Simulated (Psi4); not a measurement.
# MP3/cc-pVDZ run of GaH2OF (SMILES [OH][GaH][F])

Aim: the vertical ionisation energy of GaH2OF at MP3/cc-pVDZ, from 2 runs. 

Program for the calculation: Psi4 1.11.

4 further runs of the same task are left out: 3 that didn't finish, 1 set aside as unsound or not needed.

## 1. The system as given

GaH2OF: 5 atoms, total charge 0, spin state singlet. As SMILES, `[OH][GaH][F]`. Geometry: relaxed at PBE0-D4/def2-TZVP. This is one conformer, not always the lowest.

Bond lengths: O1–Ga2 1.771 Å, Ga2–F3 1.746 Å, O1–H4 0.959 Å, Ga2–H5 1.545 Å. Angles: O1–Ga2–F3 111.1°, O1–Ga2–H5 128.8°, F3–Ga2–H5 120.0°, Ga2–O1–H4 114.5°.

## 2. A single-point energy at MP3/cc-pVDZ

File fgah2o.xyz:

```xyz
5
FGaH2O
O     -1.130400    -0.588700    -0.283800
Ga     0.383700     0.280500     0.015600
F      0.438300     1.777800    -0.881200
H     -1.210600    -1.420700     0.187200
H      1.569000    -0.122600     0.920900
```

File fgah2o.py:

```python
import psi4

psi4.set_memory(2200000000)
psi4.set_num_threads(1)
psi4.set_output_file('run.log', False)

with open('fgah2o.xyz') as f:
    atoms = ''.join(f.readlines()[2:])
mol = psi4.geometry('0 1\n' + atoms + 'symmetry c1\nno_reorient\nno_com')

psi4.set_options({
    'basis': 'cc-pVDZ',
    'puream': True,
    'e_convergence': 1e-09,
    'd_convergence': 1e-08,
    'scf_type': 'pk',
    'num_frozen_docc': 11,
    'mp_type': 'conv',
})

E, wfn = psi4.energy('mp3', return_wfn=True)
print(f'total energy {E:.8f} hartree = {E * 27.211386:.5f} eV')
for k, v in sorted(psi4.core.scalar_variables().items()):
    print(f'{k:45s} {v:18.10f}')
```

Started as:

```sh
$ python fgah2o.py
```

run.log:

```text
[...]
  Running in c1 symmetry.
[...]
  Nuclear repulsion =  198.339104248547613
[...]
  Multiplicity = 1
[...]
  Nalpha       = 25
  Nbeta        = 25
[...]
    Number of basis functions: 65
[...]
   @RHF iter   1: -2098.27622005348621   -4.64421e+00   1.47407e-02 ADIIS/DIIS
[...]
   @RHF iter  12: -2098.75290232811676   -7.27596e-12   2.99409e-09 DIIS
[...]
    Orbital Energies [Eh]
    ---------------------
    Doubly Occupied:
       1A   -378.908163     2A    -48.253012     3A    -42.584090
       4A    -42.580657     5A    -42.580244     6A    -26.237295
       7A    -20.558476     8A     -6.461648     9A     -4.557874
      10A     -4.552552    11A     -4.551339    12A     -1.517883
      13A     -1.336095    14A     -1.260642    15A     -1.258094
      16A     -1.257051    17A     -1.252612    18A     -1.231431
      19A     -0.688982    20A     -0.626136    21A     -0.590028
      22A     -0.586939    23A     -0.556293    24A     -0.498919
      25A     -0.480408
[...]
  @RHF Final Energy: -2098.75290232811676
   => Energetics <=
    Nuclear Repulsion Energy =            198.3391042485476135
    One-Electron Energy =               -3324.2502849354414138
    Two-Electron Energy =                1027.1582783587771246
    Total Energy =                      -2098.7529023281167611
[...]
 Multipole Moments:
 ------------------------------------------------------------------------------------
     Multipole            Electronic (a.u.)      Nuclear  (a.u.)        Total (a.u.)
 ------------------------------------------------------------------------------------
 L = 1.  Multiply by 2.5417464519 to convert [e a0] to [Debye]
 Dipole X            :        -13.0682391           13.5202345            0.4519955
 Dipole Y            :        -35.9557849           34.8518410           -1.1039439
 Dipole Z            :         17.2032032          -16.2695971            0.9336061
 Magnitude           :                                                    1.5147978
[...]
	SCS-MP2 Total Energy (a.u.)        : -2099.20468425498893
	SOS-MP2 Total Energy (a.u.)        : -2099.19789231605500
[...]
	SOS-PI-MP2 Total Energy (a.u.)     : -2099.23212231512707
[...]
	MP2 Total Energy (a.u.)            : -2099.21826813285816
[...]
	SCS-MP3 Total Energy (a.u.)        : -2099.20495451251827
[...]
	MP3 Total Energy (a.u.)            : -2099.21934916297459
[...]
```

Wall time 20 s (1 thread of AMD EPYC 7R43 (Zen 3), shared host); peak memory 0.41 GiB.

## 3. The doublet cation at the same level

fgah2o.xyz is that of step 2.

File run_ase.py:

```python
import numpy as np
from ase.calculators.psi4 import Psi4
from ase.io import read

mol = read('fgah2o.xyz')
calc = Psi4(atoms=mol, method='mp3', basis='cc-pVDZ', memory='2200MB', num_threads=1, charge=1, multiplicity=2, label='psi4-calc', reference='uhf')
calc.psi4.set_options({'puream': True, 'e_convergence': 1e-09, 'd_convergence': 1e-08, 'scf_type': 'pk', 'num_frozen_docc': 11, 'maxiter': 100, 'mp_type': 'conv'})
mol.calc = calc

print(f'energy: {mol.get_potential_energy():.6f} eV')
```

Started as:

```sh
$ python run_ase.py
```

psi4-calc.dat:

```text
[...]
  Running in c1 symmetry.
[...]
  Nuclear repulsion =  198.339104248547613
[...]
  Multiplicity = 2
[...]
  Nalpha       = 25
  Nbeta        = 24
[...]
    Number of basis functions: 65
[...]
   @UHF iter   1: -2097.83513064820272   -4.20313e+00   1.59210e-02 ADIIS/DIIS
[...]
   @UHF iter  20: -2098.36715089199970   -1.54614e-11   7.11471e-09 DIIS
[...]
   @S^2 Observed:                7.556851814E-01
[...]
    Orbital Energies [Eh]
    ---------------------
    Alpha Occupied:
       1A   -379.177075     2A    -48.522044     3A    -42.852866
       4A    -42.849911     5A    -42.848779     6A    -26.448091
       7A    -21.047939     8A     -6.730982     9A     -4.825880
      10A     -4.823668    11A     -4.818235    12A     -1.825073
      13A     -1.724867    14A     -1.531160    15A     -1.529852
      16A     -1.523687    17A     -1.523311    18A     -1.513574
      19A     -1.116385    20A     -1.063956    21A     -1.000113
      22A     -0.838657    23A     -0.792970    24A     -0.790155
      25A     -0.722115
    Alpha Virtual:
[...]
  @UHF Final Energy: -2098.36715089199970
   => Energetics <=
    Nuclear Repulsion Energy =            198.3391042485476135
    One-Electron Energy =               -3309.8907101286140460
    Two-Electron Energy =                1013.1844549880668183
    Total Energy =                      -2098.3671508919996995
  UHF NO Occupations:
  HONO-2 :   23  A 1.9993520
  HONO-1 :   24  A 1.9982263
[...]
 Multipole Moments:
 ------------------------------------------------------------------------------------
     Multipole            Electronic (a.u.)      Nuclear  (a.u.)        Total (a.u.)
 ------------------------------------------------------------------------------------
 L = 1.  Multiply by 2.5417464519 to convert [e a0] to [Debye]
 Dipole X            :          0.6238173           -1.6910212           -1.0672039
 Dipole Y            :          0.0850393           -2.7318160           -2.6467767
 Dipole Z            :          0.2922866            0.7562426            1.0485291
 Magnitude           :                                                    3.0403560
[...]
	SCS-MP2 Total Energy (a.u.)        : -2098.76790196787306
	SOS-MP2 Total Energy (a.u.)        : -2098.76329206122136
[...]
	SOS-PI-MP2 Total Energy (a.u.)     : -2098.79376445885373
[...]
	MP2 Total Energy (a.u.)            : -2098.77712178117554
[...]
	SCS-MP3 Total Energy (a.u.)        : -2098.77081201338569
[...]
	MP3 Total Energy (a.u.)            : -2098.78876196322699
[...]
```

On the terminal:

```text
energy: -57110.951185 eV
```

It took 23 s on 1 thread of AMD EPYC 7R43 (Zen 3), shared host; peak memory 0.46 GiB.

## 4. Summary of results

At MP3/cc-pVDZ, 11 core orbitals frozen:

| quantity | value |
| --- | --- |
| singlet GaH2OF: total energy | -2099.21935 Eh |
| singlet GaH2OF: HOMO energy (Hartree–Fock orbitals) | -13.07 eV |
| singlet GaH2OF: LUMO energy (Hartree–Fock orbitals) | 1.87 eV |
| singlet GaH2OF: HOMO–LUMO gap (Hartree–Fock orbitals) | 14.94 eV |
| singlet GaH2OF: correlation energy (11 core orbitals frozen) | -466.4 mEh |
| doublet cation: total energy | -2098.78876 Eh |
| doublet cation: HOMO energy (Hartree–Fock orbitals) (highest over α and β) | -19.65 eV |
| doublet cation: LUMO energy (Hartree–Fock orbitals) (lowest over α and β) | -8.34 eV |
| doublet cation: correlation energy (11 core orbitals frozen) | -421.6 mEh |
| doublet cation: ⟨S²⟩ of the reference determinant | 0.756 |
| vertical ionisation energy (to the doublet cation) | 11.717 eV |

The vertical ionisation energy comes to 11.72 eV (1131 kJ/mol).
